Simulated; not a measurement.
# Tl3S: the cost of one run

Program: an electronic-structure code. Level of theory: DFT PBEsol, scalar-relativistic, plane waves, PAW. These are calculated values, not measurements.

1 further run of the same task is left out (it didn't finish).

**1. The structure to begin with**

It takes space group I4/mmm (No. 139, tetragonal). The conventional cell has a = 4.702 Å, b = 4.702 Å, c = 10.286 Å, α = 90.00°, β = 90.00°, γ = 90.00°. Around Tl (site symmetry -4m2) lie 8 Tl at 3.32 to 3.48 Å and 4 S at 3.48 Å. Tl (site symmetry 4/mmm) is surrounded by 4 S at 3.32 Å and 8 Tl at 3.48 Å. Around S (site symmetry 4/mmm) lie 12 Tl at 3.32 to 3.48 Å.

Coordinates:

```cif
data_structure
_symmetry_space_group_name_H-M 'P 1'
_symmetry_Int_Tables_number 1
_cell_length_a 6.1239
_cell_length_b 6.1239
_cell_length_c 6.1239
_cell_angle_alpha 134.849
_cell_angle_beta 134.849
_cell_angle_gamma 65.765
_cell_volume 113.70
loop_
_atom_site_label
_atom_site_type_symbol
_atom_site_fract_x
_atom_site_fract_y
_atom_site_fract_z
_atom_site_occupancy
Tl1 Tl 0.75000 0.25000 0.50000 1
Tl2 Tl 0.25000 0.75000 0.50000 1
Tl3 Tl 0.50000 0.50000 0.00000 1
S1 S 0.00000 0.00000 0.00000 1
```

The structure comes from the Materials Project (structure only).

**2. Random moves and strain, cell strained**

What differs from the listed cell: strain xx, yy, zz, yz, xz, xy = -3.5, -0.4, -0.6, -0.1, +0.4, +1.6 %; atoms moved by 0.06 Å root mean square, at most 0.08 Å.

File input.yaml:

```yaml
crystal:
  lattice:
    - [-2.2118643812, 2.2984595621, 5.1003494946]
    - [2.2485839804, -2.3086423081, 5.121790341]
    - [2.288835139, 2.3856130659, -5.1050044152]
  atoms:
    - { symbol: Tl, position: [0.7574830642, 0.2572087094, 0.517186523] }
    - { symbol: Tl, position: [0.249806209, 0.7464076118, 0.5057125357] }
    - { symbol: Tl, position: [0.4886871235, 0.4976770298, -0.0209509266] }
    - { symbol: S, position: [0.0040257301, -0.001293351, -0.0019460053] }
basis:
  ecutwfc: 420
kpoints:
  mp_grid: { grid: [10, 10, 12] }
hamiltonian:
  xc: pbesol
scf:
  occupations: { method: gaussian, width: 0.1 }
output:
  forces: true
  stress: true
  eigenvalues: true
```

Started as:

```
> dft run input.yaml --threads 1 --pin off --max-ram 1331MiB --backend cpu --events-out ev --progress --plain --runs-dir out
```

**Question.** How long does this run take on 1 thread of an x86-64 CPU, shared host, and how much memory does it need?

About 65 s, with a peak of 1.2 GiB.
